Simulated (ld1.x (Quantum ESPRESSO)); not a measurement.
**Zirconium: generating and testing a PAW potential**

Task: generate the file, and judge it by its errors in other configurations, its logarithmic derivatives, its ghosts and its cutoff.

Program: ld1.x (Quantum ESPRESSO) 7.5. Reference atom: PBE, scalar-relativistic, spherical and spin-unpolarised. All values are calculated.

### 1 Starting point

The settings as typed:

* element: zirconium (Zr, Z = 40)
* type: PAW
* frozen core: [Ar] 3d10
* valence charge: 12
* reference configuration: 4s2 4p6 4d2 5s2 5p0
* partial waves: 4s (bound): rcut 1.55, rcutus 1.70 bohr; 5s (bound): rcut 1.55, rcutus 1.70 bohr; 4p (bound): rcut 1.80, rcutus 2.30 bohr; 5p (bound, empty): rcut 1.80, rcutus 2.30 bohr; 4d (bound): rcut 2.40, rcutus 2.55 bohr; 4d channel at 0.1 Ry: rcut 2.40, rcutus 2.55 bohr
* local potential: all-electron potential smoothed inside 1.80 bohr (lloc = -1)
* core correction: a·sin(br)/r model core inside 1.35 bohr
* augmentation charge: GAUSS, radius 1.55 bohr

### 2 Generation

File Zr.in:

```
 &input
   title='Zr', zed=40., rel=1, dft='PBE', iswitch=3,
   config='[Kr] 4d2 5s2 5p0',
   nld=3, rlderiv=2.75, eminld=-6.0, emaxld=5.0, deld=0.02
 /
 &inputp
   pseudotype=3, lpaw=.true., tm=.true., lloc=-1, rcloc=1.80,
   nlcc=.true., rcore=1.35,
   which_augfun='GAUSS', rmatch_augfun=1.55,
   file_pseudopw='Zr.UPF', file_wfcaegen='ae.wfc', file_wfcncgen='nc.wfc', file_beta='beta', file_chi='chi', file_wfcusgen='us.wfc'
 /
6
4S  1  0   2.00   0.00  1.55  1.70  0.0
5S  2  0   2.00   0.00  1.55  1.70  0.0
4P  2  1   6.00   0.00  1.80  2.30  0.0
5P  3  1   0.00   0.00  1.80  2.30  0.0
4D  3  2   2.00   0.00  2.40  2.55  0.0
4D  3  2   0.00   0.10  2.40  2.55  0.0
 &test
   configts(1)='4s2 4p6 4d2 5s2 5p0'
 /
```

Command:

```sh
$ ld1.x < Zr.in > Zr.out
```

What the program wrote to Zr.out (without the banner and most projector matrices):

```text
     Program LD1 v.7.5
     --------------------------- All-electron run ----------------------------

     Zr
     scalar relativistic calculation

     atomic number is 40.00
     dft =PBE   lsd =0 sic =0 latt =0  beta=0.20 tr2=1.0E-14
     Exchange-correlation= PBE
                           (   1   4   3   4   0   0   0)
     mesh =1225 r(mesh) = 100.59681 a.u. xmin = -7.00 dx = 0.01250
     1 Ry =  13.60569312 eV, c = 137.03599908

     n l     nl                  e(Ry)          e(Ha)          e(eV)
     1 0     1S 1( 2.00)     -1310.1237      -655.0619    -17825.1411
     2 0     2S 1( 2.00)      -181.5303       -90.7651     -2469.8452
     2 1     2P 1( 6.00)      -161.8775       -80.9388     -2202.4559
     3 0     3S 1( 2.00)       -29.7501       -14.8750      -404.7707
     3 1     3P 1( 6.00)       -23.3474       -11.6737      -317.6579
     4 0     4S 1( 2.00)        -4.0060        -2.0030       -54.5045
     4 1     4P 1( 6.00)        -2.3859        -1.1929       -32.4614
     3 2     3D 1(10.00)       -12.8408        -6.4204      -174.7080
     4 2     4D 1( 2.00)        -0.2645        -0.1323        -3.5989
     5 0     5S 1( 2.00)        -0.3263        -0.1631        -4.4392
     5 1     5P 1( 0.00)        -0.1080        -0.0540        -1.4693

     final scf error:  3.8E-15 reached in  25 iterations

     Etot =   -7197.066779 Ry,   -3598.533389 Ha,  -97921.081979 eV

     Ekin =    7400.180090 Ry,    3700.090045 Ha,  100684.579354 eV
     Encl =  -17329.433663 Ry,   -8664.716831 Ha, -235778.956413 eV
     Eh   =    2959.970718 Ry,    1479.985359 Ha,   40272.453242 eV
     Exc  =    -227.783923 Ry,    -113.891962 Ha,   -3099.158161 eV

     normalization and overlap integrals

     s(1S/1S) =  1.000000  <r> =   0.0371  <r2> =    0.0019  r(max) =   0.0241
     s(2S/2S) =  1.000000  <r> =   0.1626  <r2> =    0.0312  r(max) =   0.1368
     s(2P/2P) =  1.000000  <r> =   0.1417  <r2> =    0.0245  r(max) =   0.1093
     s(3S/3S) =  1.000000  <r> =   0.4585  <r2> =    0.2410  r(max) =   0.4060
     s(3P/3P) =  1.000000  <r> =   0.4621  <r2> =    0.2489  r(max) =   0.4010
     s(4S/4S) =  1.000000  <r> =   1.2129  <r2> =    1.6687  r(max) =   1.0764
     s(4P/4P) =  1.000000  <r> =   1.3687  <r2> =    2.1516  r(max) =   1.1748
     s(3D/3D) =  1.000000  <r> =   0.4525  <r2> =    0.2477  r(max) =   0.3495
     s(4D/4D) =  1.000000  <r> =   2.2977  <r2> =    6.6283  r(max) =   1.5859
     s(5S/5S) =  1.000000  <r> =   3.7281  <r2> =   15.8828  r(max) =   3.1538
     s(5P/5P) =  1.000000  <r> =   5.1644  <r2> =   31.0604  r(max) =   4.1521

     ------------------------ End of All-electron run ------------------------

     --------------------- Generating PAW atomic setup --------------------

      Generating local potential from pseudized AE potential:
      Matching radius rcloc =   1.8000

      Local pseudo, rcloc= 1.797 Estimated cut-off energy=     7.73 Ry

      Computing core charge for nlcc:

       r > 1.36 : true rho core
       r < 1.36 : rho core = a sin(br)/r    a=   0.36  b=   2.10

      Integrated core pseudo-charge :   0.26
      Wfc-us  4S rcutus= 1.709  Estimated cut-off energy=    18.07 Ry
      Wfc-us  5S rcutus= 1.709  Estimated cut-off energy=    34.53 Ry
      Wfc-us  4P rcutus= 2.307  Estimated cut-off energy=    16.13 Ry
      Wfc-us  5P rcutus= 2.307  Estimated cut-off energy=    30.19 Ry
      Wfc-us  4D rcutus= 2.550  Estimated cut-off energy=    17.69 Ry
      Wfc-us  4D rcutus= 2.550  Estimated cut-off energy=    19.82 Ry

     Required augmentation: GAUSS   radius:    1.550000
     Message from routine us2paw:
     GAUSS augmentation functions are ususally harder than BESSEL; use BESSEL instead unless you have discontinuity in local potential

     Estimated PAW energy = -306.677748 Ryd

     The PAW screened D coefficients
     7.36862     2.40511     0.00000     0.00000     0.00000     0.00000
     2.40511     0.78263     0.00000     0.00000     0.00000     0.00000
     0.00000     0.00000    -0.33772     0.70460     0.00000     0.00000
     0.00000     0.00000     0.70460     0.30270     0.00000     0.00000
     0.00000     0.00000     0.00000     0.00000    -0.13274    -0.07090
     0.00000     0.00000     0.00000     0.00000    -0.07090    -0.03302

     The PAW descreened D coefficients (US)
     1.13220     0.27226     0.00000     0.00000     0.00000     0.00000
     0.27226     0.03229     0.00000     0.00000     0.00000     0.00000
     0.00000     0.00000     3.14464    -0.81092     0.00000     0.00000
     0.00000     0.00000    -0.81092    -1.20872     0.00000     0.00000
     0.00000     0.00000     0.00000     0.00000     2.14806     1.52970
     0.00000     0.00000     0.00000     0.00000     1.52970     1.08740

     ------------------- End of pseudopotential generation -------------------

     [... the all-electron block is printed once more ...]


     Computing logarithmic derivative in   2.76597
     Computing logarithmic derivative in   2.76597
     Computing the partial wave expansion
     R is outside the sphere for l=    0 j= 0.00
     R is outside the sphere for l=    0 j= 0.00
     R is outside the sphere for l=    1 j= 0.00
     R is outside the sphere for l=    1 j= 0.00
     R is outside the sphere for l=    2 j= 0.00
     R is outside the sphere for l=    2 j= 0.00

     ---------------------- Testing the pseudopotential ----------------------

     Zr
     scalar relativistic calculation

     atomic number is 40.00   valence charge is 12.00
     dft = SLA  PW   PBX  PBC   lsd =0 sic =0 latt =0  beta=0.20 tr2=1.0E-14
     mesh =1225 r(mesh) = 100.59681 xmin = -7.00 dx = 0.01250

     n l     nl             e AE (Ry)        e PS (Ry)    De AE-PS (Ry)
     1 0     4S   1( 2.00)       -4.00601       -4.00599       -0.00002
     2 1     4P   1( 6.00)       -2.38587       -2.38585       -0.00002
     3 2     4D   1( 2.00)       -0.26451       -0.26450       -0.00001
     2 0     5S   1( 2.00)       -0.32628       -0.32627       -0.00001
     3 1     5P   1( 0.00)       -0.10799       -0.10799       -0.00000

     eps = 1.4E-15  iter =  6

     Etot =   -7197.066779 Ry,   -3598.533389 Ha,  -97921.081979 eV
     Etotps =  -306.677737 Ry,    -153.338869 Ha,   -4172.563181 eV

     Ekin =     136.687645 Ry,      68.343823 Ha,    1859.730155 eV
     Encl =    -289.449304 Ry,    -144.724652 Ha,   -3938.158401 eV
     Ehrt =      73.867903 Ry,      36.933952 Ha,    1005.024026 eV
     Ecxc =    -227.783982 Ry,    -113.891991 Ha,   -3099.158961 eV
     (Ecc =      -0.148702 Ry,      -0.074351 Ha,      -2.023190 eV)

     ---------------------- End of pseudopotential test ----------------------
```

Run time: 2.8 s. Hardware: 1 thread of Intel Xeon 6975P-C, shared host. This counts the later configuration tests of the new file too.

Partial waves on a coarse radial grid (AE all-electron, PS pseudo):

```csv
r (bohr),5p AE,5p PS,4s AE,4s PS
0.128,0.0476,0.0216,0.3285,0.3101
0.255,-0.0880,0.0816,-0.3647,0.5969
0.382,-0.1060,0.1688,-0.5306,0.8446
0.510,-0.0313,0.2680,-0.1559,1.0403
0.638,0.0630,0.3604,0.3317,1.1732
0.765,0.1379,0.4291,0.7140,1.2406
0.893,0.1828,0.4638,0.9465,1.2475
1.020,0.1974,0.4590,1.0426,1.2028
1.148,0.1871,0.4168,1.0405,1.1185
1.275,0.1584,0.3457,0.9759,1.0098
1.402,0.1176,0.2566,0.8779,0.8897
1.530,0.0691,0.1608,0.7656,0.7680
1.658,0.0171,0.0692,0.6531,0.6532
1.785,-0.0353,-0.0109,0.5487,0.5487
1.912,-0.0866,-0.0782,0.4551,0.4551
2.040,-0.1360,-0.1343,0.3733,0.3733
2.168,-0.1823,-0.1822,0.3037,0.3037
2.295,-0.2247,-0.2247,0.2460,0.2460
2.422,-0.2636,-0.2636,0.1982,0.1982
2.550,-0.2992,-0.2992,0.1587,0.1587
2.678,-0.3310,-0.3310,0.1268,0.1268
2.805,-0.3591,-0.3591,0.1011,0.1011
2.932,-0.3838,-0.3838,0.0805,0.0805
3.060,-0.4054,-0.4054,0.0638,0.0638
3.188,-0.4238,-0.4238,0.0505,0.0505
3.315,-0.4392,-0.4392,0.0399,0.0399
```

(Part 1 of 2 ends here.)
